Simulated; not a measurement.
# ZnO (h-MgO (five-fold) type): Wannier functions and tight-binding models, part 2 of 4

Aim: build maximally localised Wannier functions for ZnO (h-MgO (five-fold) type) from several sets of trial orbitals, and check spreads and centres, and how well the models interpolate the bands. Plan: PBE, anion s p, 6×6×4; PBE, anion s p, 12×12×6; PBE, anion p, 6×6×4; PBE, metal d and anion p, 6×6×4; PBE, metal d, 6×6×4; r2SCAN, anion s p, 6×6×4; r2SCAN, anion p, 6×6×4; r2SCAN, metal d, 6×6×4; HSE06, anion s p, 6×6×4 (level, trial orbitals, Wannier mesh).

Plane waves, PAW.

## Step 4: PBE, anion p, 6×6×4

input.yaml

```yaml
crystal:
  lattice:
    - [3.4165334536, 0.0, 0.0]
    - [-1.7082667268, 2.9588047637, 0.0]
    - [0.0, 0.0, 4.4775676808]
  atoms:
    - { symbol: Zn, position: [0.3333333333, 0.6666666667, 0.25] }
    - { symbol: Zn, position: [0.6666666667, 0.3333333333, 0.75] }
    - { symbol: O, position: [0.6666666667, 0.3333333333, 0.25] }
    - { symbol: O, position: [0.3333333333, 0.6666666667, 0.75] }
kpoints:
  mp_grid: { grid: [6, 6, 4] }
  band_path:
    path:
      - [[0.0, 0.0, 0.0], [0.5, -1.102975153964e-17, 0.0], [0.3333333333333, 0.3333333333333, 0.0], [0.0, 0.0, 0.0], [0.0, 0.0, 0.5], [0.5, -1.102975153964e-17, 0.5], [0.3333333333333, 0.3333333333333, 0.5], [0.0, 0.0, 0.5]]
      - [[0.5, -1.102975153964e-17, 0.5], [0.5, -1.102975153964e-17, 0.0]]
      - [[0.3333333333333, 0.3333333333333, 0.5], [0.3333333333333, 0.3333333333333, 0.0]]
    npoints: 10
hamiltonian:
  xc: pbe
scf:
  occupations: { method: fixed }
  n_extra_bands: 6
output:
  forces: false
  stress: false
  eigenvalues: true
  wannier:
    kmesh: [6, 6, 4]
    projections: [{ species: O, l: p, shell: 2 }]
    minimise: true
    write_hr: true
    conv_tol: 1.0e-08
    max_iter: 3000
  write_density: true
  write_potential: true
  elf: true
  volumetric_format: npy
```

Run with:

```sh
dft run input.yaml --threads 4 --pin off --max-ram 3686MiB --backend cpu --events-out ev --progress --plain --runs-dir out
```

Output:

```text
Warning: RAYON_NUM_THREADS=4 ignored (pool sized by the plan → 4); use --threads N
scf.n_extra_bands = 6 over 18 filled bands (N_el = 36.0): the run solves 24 bands
Engine: dft, aarch64-unknown-linux-gnu
Pseudopotentials: kind: paw
Pseudopotential: Zn, paw, valence charge 12, recommended cutoff 420 eV (normal), Zn.paw
Pseudopotential: O, paw, valence charge 6, recommended cutoff 420 eV (normal), O.paw
Functional definition: PBE
  parameter kappa = 0.804
  parameter beta = 0.06672455060314922
  exchange = pbe_x(kappa = kappa, mu = beta*pi^2/3)
  correlation = pbe_c(beta = beta)
Crystal: 4 atoms, lattice volume = 45.263 Å³
Basis set: ecut = 420 eV, 891 PW (Γ)
Bands: 24, of which v1, the nominal top of the filled ones, is band 18 counted from 1 (17 counted from 0)
Symmetry: 24 space group operations
Space group: P63/mmc (ITA 194), of the structure as read, at distance tolerance 3.6e-5 Å
k-points: 21 of 144
Non-local potential: Zn, projectors of the file, l = 0: 2, l = 1: 2, l = 2: 3, l = 3: 1
Non-local potential: O, projectors of the file, l = 0: 2, l = 1: 2, l = 2: 1
PAW form: soft (Blöchl's): semilocal exchange-correlation on the pseudo side does not see the compensation charge
PAW one-centre angular grid: Zn, 590 points (default); XC on 64 Gauss nodes
PAW one-centre angular grid: O, 110 points (default); XC on 64 Gauss nodes
Initial density: superposition of atomic densities (neutral atoms: chi_scale 0, normalization atom), corrected by the library's trained network
Initial wavefunctions: pseudopotential atomic-orbital guess
Functional: x = pbe(κ = 0.804, μ = 0.2195149727645171), c = pbe(β = 0.06672455060314922)
SCF iter   1: F=—  HF=-7773.370606 eV  |F-HF|=—  |Δ(HF+E_count)|=         —  Δρ=1.85e-3  dr2=8.60e-4  ethr=1.77e-3  ⟨swp⟩=5.1  Hψ=2009  notcnv=0  defer=78
preconditioner: auto → Resta (q_TF=auto, 2.626 Å⁻¹)  ε∞=6.4  [insulator: Δε(μ)=1.026 eV  Ē_g=14.259 eV  n_scr=20 (ndim 8)  ℏωp=33.1 eV  f_vac=0.059  ε∞_Penn≈6.4]
SCF iter   2: F=—  HF=-7773.371275 eV  |F-HF|=—  |Δ(HF+E_count)|=   6.69e-4  Δρ=5.68e-4  dr2=9.20e-5  ethr=2.39e-6  ⟨swp⟩=2.0  Hψ=1084  notcnv=0  defer=84
SCF iter   3: F=—  HF=-7773.371329 eV  |F-HF|=—  |Δ(HF+E_count)|=   5.42e-5  Δρ=4.63e-4  dr2=9.17e-5  ethr=2.55e-7  ⟨swp⟩=2.0  Hψ=809  notcnv=0  defer=75
SCF iter   4: F=—  HF=-7773.371375 eV  |F-HF|=—  |Δ(HF+E_count)|=   4.53e-5  Δρ=1.92e-4  dr2=1.92e-5  ethr=2.55e-7  ⟨swp⟩=2.7  Hψ=836  notcnv=0  defer=82
SCF iter   5: F=—  HF=-7773.371380 eV  |F-HF|=—  |Δ(HF+E_count)|=   5.52e-6  Δρ=7.23e-5  dr2=2.88e-6  ethr=5.33e-8  ⟨swp⟩=2.1  Hψ=785  notcnv=0  defer=83
SCF iter   6: F=—  HF=-7773.371384 eV  |F-HF|=—  |Δ(HF+E_count)|=   3.82e-6  Δρ=2.67e-5  dr2=4.01e-7  ethr=8.01e-9  ⟨swp⟩=2.0  Hψ=769  notcnv=0  defer=84
SCF iter   7: F=-7773.371385 eV  HF=-7773.371385 eV  |F-HF|=2.74e-8  |Δ(HF+E_count)|=   5.68e-7  Δρ=7.59e-6  dr2=2.37e-8  ethr=2.78e-10  ⟨swp⟩=7.4  Hψ=2120  notcnv=0
SCF 1 converged in 7 iterations: F = -7773.371385 eV  dr2 = 2.37e-8
NSCF: frozen V_eff on 93 k-points
NSCF: frozen V_eff on 25 k-points
the Wannier pass solved 25 of the 144 points of its mesh, and has the states at the others by symmetry: states obtained by the crystal's operations at points that were solved too leave a residual of 2.40e-13 eV (read by the count's bands and the next), within 5.56e-6 eV
SCF converged after 7 iterations
Free energy (F): -7773.371385 eV
Harris-Foulkes:  -7773.371385 eV  (|F-HF|=2.74e-8)
Internal energy: -7773.371385 eV  (E = F + TS)
E sigma→0 (E₀):  -7773.371385 eV
Fermi energy:    7.823560 eV
--- Per-component energies (eV) ---
  E_band       = 89.353276
  E_kinetic    = 612.955810
  E_local      = -3905.989526  (includes V_loc(G=0)·N_el)
  E_nonlocal   = 1336.898544
  E_hartree    = 1609.008850
  E_xc         = -420.245488
  E_vxc        = -290.323840  (∫ρ·V_xc dr)
  E_paw        = -3982.095312  (= ΣΔE_a)
  E_vpaw       = -882.204219  (= ΣTr[D̂ρ^β])
  E_aug_tail   = 0.004137  (compensation charges beyond the density's cutoff)
  E_ewald      = -3023.908398
  E_smearing   = -0.000000  (= −TS)
  E_closure    = 0.000000  (closes the sum)
  Σ components = -7773.371385   (vs F -7773.371385, Δ=0.00e0)
--- Band table (eV; the first three rows and the last of 21) ---
  k-point 0: bands = ["-10.3150", "-9.1108", "2.0231", "2.0231", "2.1418", "2.1418", "2.8263", "3.2069", "3.2069", "3.3496", "3.6093", "3.6093", "4.0109", "6.8896", "7.0263", "7.0263", "7.7699", "7.7699", "8.8447", "12.7967", "17.8168", "19.3269", "19.3269", "21.0759"]
  k-point 1: bands = ["-10.1377", "-9.2820", "1.9975", "1.9975", "2.0718", "2.0718", "2.3547", "2.9551", "3.3163", "3.3163", "3.5912", "3.5912", "4.7786", "6.2275", "7.1652", "7.1652", "7.6953", "7.6953", "10.2596", "12.9508", "17.7950", "19.2277", "19.2277", "20.3541"]
  k-point 2: bands = ["-9.7074", "-9.7074", "1.9913", "1.9913", "1.9913", "1.9913", "2.3414", "2.3414", "3.4950", "3.4950", "3.4950", "3.4950", "5.5895", "5.5895", "7.4629", "7.4629", "7.4629", "7.4629", "12.2113", "12.2113", "19.3691", "19.3691", "19.4479", "19.4479"]
  k-point 20: bands = ["-9.2775", "-9.2775", "1.7153", "1.7153", "2.5648", "2.5648", "2.7628", "2.7628", "3.2673", "3.2673", "3.7963", "3.7963", "4.3657", "4.3657", "4.6720", "4.6720", "7.8236", "7.8236", "16.0691", "16.0691", "16.2994", "16.2994", "16.8563", "16.8563"]
Wannier search: line search 1 of at most 3000: gauge-dependent spread (as the search counts it) 0.2593932 Å², largest recent change 3.1e-2 Å² and fall left 1.4e-5 Å² against conv_tol 1.0e-8 Å², 0 stops escaped
```

Wall time 1.6 s (4 threads of Arm Neoverse V1, shared host); peak memory 0.32 GiB.

wannier.win, as written (k points left out):

```
! dft wannier90 interface
! projections by site (counted from 0) and shell: 2 2P, 3 2P
! states of the run's bands (counted from 1): combinations of 3-18
! their least projectability: 0.7456
num_bands = 6
num_wann  = 6
num_iter  = 2000
conv_tol = 1e-8
conv_window = 5
guiding_centres = true
write_hr = true

begin unit_cell_cart
Ang
  3.416533453601742  0.0  0.0
  -1.708266726800871  2.9588047636984913  0.0
  0.0  0.0  4.4775676808
end unit_cell_cart

begin atoms_frac
Zn  0.3333333333333333  0.6666666666666666  0.25
Zn  0.6666666666666666  0.3333333333333333  0.75
O  0.6666666666666666  0.3333333333333333  0.25
O  0.3333333333333333  0.6666666666666666  0.75
end atoms_frac

mp_grid = 6 6 4
```

wannier.win names the bands that the functions span: combinations of 3-18 (counted from 1; 18 are filled). Combinations are drawn from entangled bands, so such a model needn't follow any one band.

The head of wannier.spreads.toml:

```toml
omega_i_ang2 = 11.633745345360914
omega_d_ang2 = 0.03140652111420174
omega_od_ang2 = 0.2279200192945584
omega_total_ang2 = 11.893071885769675
least_projectability = 0.7456438514405712
b_vectors_match_mmn = true
n_iter = 23
converged = true
rejected_fitted_steps = 0
```

The functions (centres in Å, on-site energies from the top of the filled bands):

```csv
n,x,y,z,spread (Å²),on-site (eV),nearest atoms,distance (Å)
1,1.708,0.986,1.119,2.001,-2.172,O3,0.00
2,1.609,1.084,1.119,1.973,-2.571,O3,0.14
3,1.805,0.888,1.119,1.973,-2.571,O3,0.14
4,0.000,1.973,3.358,2.001,-2.172,O4,0.00
5,-0.099,1.875,3.358,1.973,-2.571,O4,0.14
6,0.097,2.071,3.358,1.973,-2.571,O4,0.14
```

The largest hoppings ⟨m, 0|H|n, R⟩, one of each Hermitian pair (signs follow the phases of the functions):

```csv
m,n,R,distance (Å),t (eV)
6,6,0 1 0,3.42,0.639
3,3,1 1 0,3.42,0.639
1,5,1 0 -1,2.90,-0.591
1,5,1 0 0,2.90,0.591
2,4,0 0 0,2.90,-0.591
4,2,0 0 1,2.90,0.591
2,2,1 0 0,3.42,0.560
5,5,1 0 0,3.42,0.560
4,3,0 1 1,2.92,0.551
4,3,0 1 0,2.92,-0.551
6,1,0 1 0,2.92,-0.551
6,1,0 1 1,2.92,0.551
6,1,0 0 1,2.96,-0.473
1,6,0 0 0,2.96,0.473
```

Interpolated bands at the corners of the path, eV from the top of the filled bands:

```csv
point,e1,e2,e3,e4,e5,e6
Γ,-5.00,-0.95,-0.95,-0.93,-0.11,-0.11
M,-5.73,-3.65,-2.79,-2.63,-1.49,-1.32
K,-4.94,-4.07,-4.07,-2.40,-1.97,-1.97
Γ,-5.00,-0.95,-0.95,-0.93,-0.11,-0.11
A,-2.90,-2.90,-0.45,-0.45,-0.45,-0.45
L,-5.68,-5.68,-1.92,-1.92,-0.41,-0.41
H,-5.33,-5.33,-3.26,-3.26,-0.07,-0.07
A,-2.90,-2.90,-0.45,-0.45,-0.45,-0.45
L,-5.68,-5.68,-1.92,-1.92,-0.41,-0.41
M,-5.73,-3.65,-2.79,-2.63,-1.49,-1.32
H,-5.33,-5.33,-3.26,-3.26,-0.07,-0.07
K,-4.94,-4.07,-4.07,-2.40,-1.97,-1.97
```

Along the path each interpolated band stays within 0.91, 0.82, 0.37, 0.23, 0.11, 0.11 eV of the nearest computed level, from the lowest band up.

## Step 5: PBE, metal d and anion p, 6×6×4

input.yaml, as its differences from that of step 4:

```diff
@@ -29,3 +29,3 @@
     kmesh: [6, 6, 4]
-    projections: [{ species: O, l: p, shell: 2 }]
+    projections: [{ species: Zn, l: d, shell: 3 }, { species: O, l: p, shell: 2 }]
     minimise: true
```

Run with:

```sh
dft run input.yaml --threads 4 --pin off --max-ram 3686MiB --backend cpu --events-out ev --progress --plain --runs-dir out
```

Output:

```text
Warning: RAYON_NUM_THREADS=4 ignored (pool sized by the plan → 4); use --threads N
scf.n_extra_bands = 6 over 18 filled bands (N_el = 36.0): the run solves 24 bands
Engine: dft, aarch64-unknown-linux-gnu
Pseudopotentials: kind: paw
Pseudopotential: Zn, paw, valence charge 12, recommended cutoff 420 eV (normal), Zn.paw
Pseudopotential: O, paw, valence charge 6, recommended cutoff 420 eV (normal), O.paw
Functional definition: PBE
  parameter kappa = 0.804
  parameter beta = 0.06672455060314922
  exchange = pbe_x(kappa = kappa, mu = beta*pi^2/3)
  correlation = pbe_c(beta = beta)
Crystal: 4 atoms, lattice volume = 45.263 Å³
Basis set: ecut = 420 eV, 891 PW (Γ)
Bands: 24, of which v1, the nominal top of the filled ones, is band 18 counted from 1 (17 counted from 0)
Symmetry: 24 space group operations
Space group: P63/mmc (ITA 194), of the structure as read, at distance tolerance 3.6e-5 Å
k-points: 21 of 144
Non-local potential: Zn, projectors of the file, l = 0: 2, l = 1: 2, l = 2: 3, l = 3: 1
Non-local potential: O, projectors of the file, l = 0: 2, l = 1: 2, l = 2: 1
PAW form: soft (Blöchl's): semilocal exchange-correlation on the pseudo side does not see the compensation charge
PAW one-centre angular grid: Zn, 590 points (default); XC on 64 Gauss nodes
PAW one-centre angular grid: O, 110 points (default); XC on 64 Gauss nodes
Initial density: superposition of atomic densities (neutral atoms: chi_scale 0, normalization atom), corrected by the library's trained network
Initial wavefunctions: pseudopotential atomic-orbital guess
Functional: x = pbe(κ = 0.804, μ = 0.2195149727645171), c = pbe(β = 0.06672455060314922)
SCF iter   1: F=—  HF=-7773.370606 eV  |F-HF|=—  |Δ(HF+E_count)|=         —  Δρ=1.85e-3  dr2=8.60e-4  ethr=1.77e-3  ⟨swp⟩=5.1  Hψ=2009  notcnv=0  defer=78
preconditioner: auto → Resta (q_TF=auto, 2.626 Å⁻¹)  ε∞=6.4  [insulator: Δε(μ)=1.026 eV  Ē_g=14.259 eV  n_scr=20 (ndim 8)  ℏωp=33.1 eV  f_vac=0.059  ε∞_Penn≈6.4]
SCF iter   2: F=—  HF=-7773.371275 eV  |F-HF|=—  |Δ(HF+E_count)|=   6.69e-4  Δρ=5.68e-4  dr2=9.20e-5  ethr=2.39e-6  ⟨swp⟩=2.0  Hψ=1084  notcnv=0  defer=84
SCF iter   3: F=—  HF=-7773.371329 eV  |F-HF|=—  |Δ(HF+E_count)|=   5.42e-5  Δρ=4.63e-4  dr2=9.17e-5  ethr=2.55e-7  ⟨swp⟩=2.0  Hψ=809  notcnv=0  defer=75
SCF iter   4: F=—  HF=-7773.371375 eV  |F-HF|=—  |Δ(HF+E_count)|=   4.53e-5  Δρ=1.92e-4  dr2=1.92e-5  ethr=2.55e-7  ⟨swp⟩=2.7  Hψ=836  notcnv=0  defer=82
SCF iter   5: F=—  HF=-7773.371380 eV  |F-HF|=—  |Δ(HF+E_count)|=   5.52e-6  Δρ=7.23e-5  dr2=2.88e-6  ethr=5.33e-8  ⟨swp⟩=2.1  Hψ=785  notcnv=0  defer=83
SCF iter   6: F=—  HF=-7773.371384 eV  |F-HF|=—  |Δ(HF+E_count)|=   3.82e-6  Δρ=2.67e-5  dr2=4.01e-7  ethr=8.01e-9  ⟨swp⟩=2.0  Hψ=769  notcnv=0  defer=84
SCF iter   7: F=-7773.371385 eV  HF=-7773.371385 eV  |F-HF|=2.74e-8  |Δ(HF+E_count)|=   5.68e-7  Δρ=7.59e-6  dr2=2.37e-8  ethr=2.78e-10  ⟨swp⟩=7.4  Hψ=2120  notcnv=0
SCF 1 converged in 7 iterations: F = -7773.371385 eV  dr2 = 2.37e-8
NSCF: frozen V_eff on 93 k-points
NSCF: frozen V_eff on 25 k-points
the Wannier pass solved 25 of the 144 points of its mesh, and has the states at the others by symmetry: states obtained by the crystal's operations at points that were solved too leave a residual of 2.40e-13 eV (read by the count's bands and the next), within 5.56e-6 eV
SCF converged after 7 iterations
Free energy (F): -7773.371385 eV
Harris-Foulkes:  -7773.371385 eV  (|F-HF|=2.74e-8)
Internal energy: -7773.371385 eV  (E = F + TS)
E sigma→0 (E₀):  -7773.371385 eV
Fermi energy:    7.823560 eV
--- Per-component energies (eV) ---
  E_band       = 89.353276
  E_kinetic    = 612.955810
  E_local      = -3905.989526  (includes V_loc(G=0)·N_el)
  E_nonlocal   = 1336.898544
  E_hartree    = 1609.008850
  E_xc         = -420.245488
  E_vxc        = -290.323840  (∫ρ·V_xc dr)
  E_paw        = -3982.095312  (= ΣΔE_a)
  E_vpaw       = -882.204219  (= ΣTr[D̂ρ^β])
  E_aug_tail   = 0.004137  (compensation charges beyond the density's cutoff)
  E_ewald      = -3023.908398
  E_smearing   = -0.000000  (= −TS)
  E_closure    = 0.000000  (closes the sum)
  Σ components = -7773.371385   (vs F -7773.371385, Δ=0.00e0)
--- Band table (eV; the first three rows and the last of 21) ---
  k-point 0: bands = ["-10.3150", "-9.1108", "2.0231", "2.0231", "2.1418", "2.1418", "2.8263", "3.2069", "3.2069", "3.3496", "3.6093", "3.6093", "4.0109", "6.8896", "7.0263", "7.0263", "7.7699", "7.7699", "8.8447", "12.7967", "17.8168", "19.3269", "19.3269", "21.0759"]
  k-point 1: bands = ["-10.1377", "-9.2820", "1.9975", "1.9975", "2.0718", "2.0718", "2.3547", "2.9551", "3.3163", "3.3163", "3.5912", "3.5912", "4.7786", "6.2275", "7.1652", "7.1652", "7.6953", "7.6953", "10.2596", "12.9508", "17.7950", "19.2277", "19.2277", "20.3541"]
  k-point 2: bands = ["-9.7074", "-9.7074", "1.9913", "1.9913", "1.9913", "1.9913", "2.3414", "2.3414", "3.4950", "3.4950", "3.4950", "3.4950", "5.5895", "5.5895", "7.4629", "7.4629", "7.4629", "7.4629", "12.2113", "12.2113", "19.3691", "19.3691", "19.4479", "19.4479"]
  k-point 20: bands = ["-9.2775", "-9.2775", "1.7153", "1.7153", "2.5648", "2.5648", "2.7628", "2.7628", "3.2673", "3.2673", "3.7963", "3.7963", "4.3657", "4.3657", "4.6720", "4.6720", "7.8236", "7.8236", "16.0691", "16.0691", "16.2994", "16.2994", "16.8563", "16.8563"]
Wannier search: line search 1 of at most 3000: gauge-dependent spread (as the search counts it) 0.2817058 Å², largest recent change 5.3e-2 Å² and fall left 1.1e-5 Å² against conv_tol 1.0e-8 Å², 0 stops escaped
```

It took 2.3 s on 4 threads of Arm Neoverse V1, shared host; peak memory 0.32 GiB.

wannier.win, as written (k points left out):

```
! dft wannier90 interface
! projections by site (counted from 0) and shell: 0 3D, 1 3D, 2 2P, 3 2P
! states of the run's bands (counted from 1): 3-18
! their least projectability: 0.8184
num_bands = 16
num_wann  = 16
num_iter  = 2000
conv_tol = 1e-8
conv_window = 5
guiding_centres = true
write_hr = true

begin unit_cell_cart
Ang
  3.416533453601742  0.0  0.0
  -1.708266726800871  2.9588047636984913  0.0
  0.0  0.0  4.4775676808
end unit_cell_cart

begin atoms_frac
Zn  0.3333333333333333  0.6666666666666666  0.25
Zn  0.6666666666666666  0.3333333333333333  0.75
O  0.6666666666666666  0.3333333333333333  0.25
O  0.3333333333333333  0.6666666666666666  0.75
end atoms_frac

mp_grid = 6 6 4
```

wannier.win names the bands that the functions span: 3-18 (counted from 1; 18 are filled).

The head of wannier.spreads.toml:

```toml
omega_i_ang2 = 9.276595379584535
omega_d_ang2 = 0.002509504490806578
omega_od_ang2 = 0.2791414548017277
omega_total_ang2 = 9.558246338877069
least_projectability = 0.8184168006877292
b_vectors_match_mmn = true
n_iter = 27
converged = true
rejected_fitted_steps = 1
```

The functions (centres in Å, on-site energies from the top of the filled bands):

```
 n       x      y      z  spread (Å²)  on-site (eV)  nearest atoms  distance (Å)
 1   0.000  1.973  1.119        0.344        -4.124            Zn1          0.00
 2   0.000  1.973  1.119        0.319        -4.414            Zn1          0.00
 3   0.000  1.972  1.119        0.319        -4.414            Zn1          0.00
 4   0.014  1.959  1.119        0.343        -4.194            Zn1          0.02
 5  -0.014  1.987  1.119        0.343        -4.194            Zn1          0.02
 6   1.708  0.986  3.358        0.344        -4.124            Zn2          0.00
 7   1.708  0.986  3.358        0.319        -4.414            Zn2          0.00
 8   1.708  0.986  3.358        0.319        -4.414            Zn2          0.00
 9   1.722  1.000  3.358        0.343        -4.194            Zn2          0.02
10   1.694  0.972  3.358        0.343        -4.194            Zn2          0.02
11   1.708  0.986  1.119        1.041        -2.827             O3          0.00
12   1.674  1.022  1.119        1.034        -3.319             O3          0.05
13   1.742  0.951  1.119        1.034        -3.320             O3          0.05
14   0.000  1.973  3.358        1.041        -2.827             O4          0.00
15  -0.035  1.937  3.358        1.034        -3.319             O4          0.05
16   0.034  2.008  3.358        1.034        -3.320             O4          0.05
```

The largest hoppings ⟨m, 0|H|n, R⟩, one of each Hermitian pair (signs follow the phases of the functions):

```csv
m,n,R,distance (Å),t (eV)
10,15,1 0 0,1.94,0.986
5,12,0 0 0,1.94,-0.986
4,13,0 1 0,1.95,-0.937
16,9,0 1 0,1.95,0.937
1,14,0 0 0,2.24,0.863
14,1,0 0 1,2.24,-0.863
6,11,0 0 1,2.24,0.863
6,11,0 0 0,2.24,-0.863
9,16,0 0 0,1.97,0.849
13,4,1 0 0,1.97,-0.849
12,5,1 0 0,1.98,-0.753
10,15,0 0 0,1.98,0.753
15,10,0 1 0,1.99,0.668
5,12,0 1 0,1.99,-0.668
```

Interpolated bands at the corners of the path, eV from the top of the filled bands (the lowest 8 left out):

```
point     e9    e10    e11    e12    e13    e14    e15    e16
    Γ  -4.21  -4.21  -3.81  -0.93  -0.80  -0.80  -0.05  -0.05
    M  -4.15  -4.14  -3.26  -3.22  -2.65  -2.51  -1.48  -1.31
    K  -4.12  -4.06  -4.06  -3.12  -3.12  -2.40  -1.94  -1.94
    Γ  -4.21  -4.21  -3.81  -0.93  -0.80  -0.80  -0.05  -0.05
    A  -4.33  -4.33  -2.23  -2.23  -0.36  -0.36  -0.36  -0.36
    L  -4.25  -4.25  -3.53  -3.53  -1.87  -1.87  -0.35  -0.35
    H  -4.03  -4.03  -3.46  -3.46  -3.15  -3.15   0.00   0.00
    A  -4.33  -4.33  -2.23  -2.23  -0.36  -0.36  -0.36  -0.36
    L  -4.25  -4.25  -3.53  -3.53  -1.87  -1.87  -0.35  -0.35
    M  -4.15  -4.14  -3.26  -3.22  -2.65  -2.51  -1.48  -1.31
    H  -4.03  -4.03  -3.46  -3.46  -3.15  -3.15   0.00   0.00
    K  -4.12  -4.06  -4.06  -3.12  -3.12  -2.40  -1.94  -1.94
```

Along the path each interpolated band stays within 0.01, 0.01, 0.00, 0.00, 0.02, 0.02, 0.00, 0.01, 0.00, 0.00, 0.00, 0.03 and so on, 0.08 at most for the rest, eV of the nearest computed level, from the lowest band up.

(Part 2 of 4 ends here.)
